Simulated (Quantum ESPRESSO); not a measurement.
Runs of Quantum ESPRESSO 7.5 on GdO. The structure is cubic, space group Pm-3m (No. 221). The conventional cell has a = 2.802 Å, b = 2.802 Å, c = 2.802 Å, α = 90.00°, β = 90.00°, γ = 90.00°. Around Gd (site symmetry m-3m) lie 8 O at 2.43 Å. O (site symmetry m-3m) is surrounded by 8 Gd at 2.43 Å. The cell comes from a database or a generator and needn't be the stable form of this composition.

| cell | gap on the mesh (eV) | pressure (GPa) | moment (μB) |
| --- | --- | --- | --- |
| relaxed to 5 GPa | none | 4.8 | (b) |
| relaxed | none | -0.3 | 7.31 |
| relaxed to 40 GPa | none | 40.0 | (a) |
| relaxed to 10 GPa | none | 9.8 | 7.11 |
| relaxed to 20 GPa | none | 19.9 | 7.06 |

Alike in all rows: task phonons; level PBE; potentials or basis JTH 2.0 PBE; spin collinear, ferromagnetic start; k mesh 6 × 6 × 6; cutoff (eV) 707; smearing cold 0.2 eV; the mesh is coarse, so values aren't converged.

**Question.** Fill in the values left out.

**Answer.** (a) 7.01; (b) 7.18.

Caveats: all runs use coarse meshes; the mesh is thin for the phonons of a metal; spin-orbit coupling is left out, which moves the levels of the heavy elements; a cell with one magnetic atom can't hold antiferromagnetic order, which such compounds often take; without U or exact exchange the f levels are misplaced, which can close gaps and shift moments and volumes; the cell is more than 3 GPa from zero pressure, which shifts response properties (some runs).

A k mesh can miss the band edges, and the runs leave out spin-orbit coupling on Gd.

A gap of «none» marks a metal or a gap under the smearing width.

Cost: 5 timed runs behind this (PBE phonon) took 5.9 to 7.4 min of wall time each (median 6.8 min), on 4 MPI ranks of Arm Neoverse V2. The hosts were shared with other jobs.
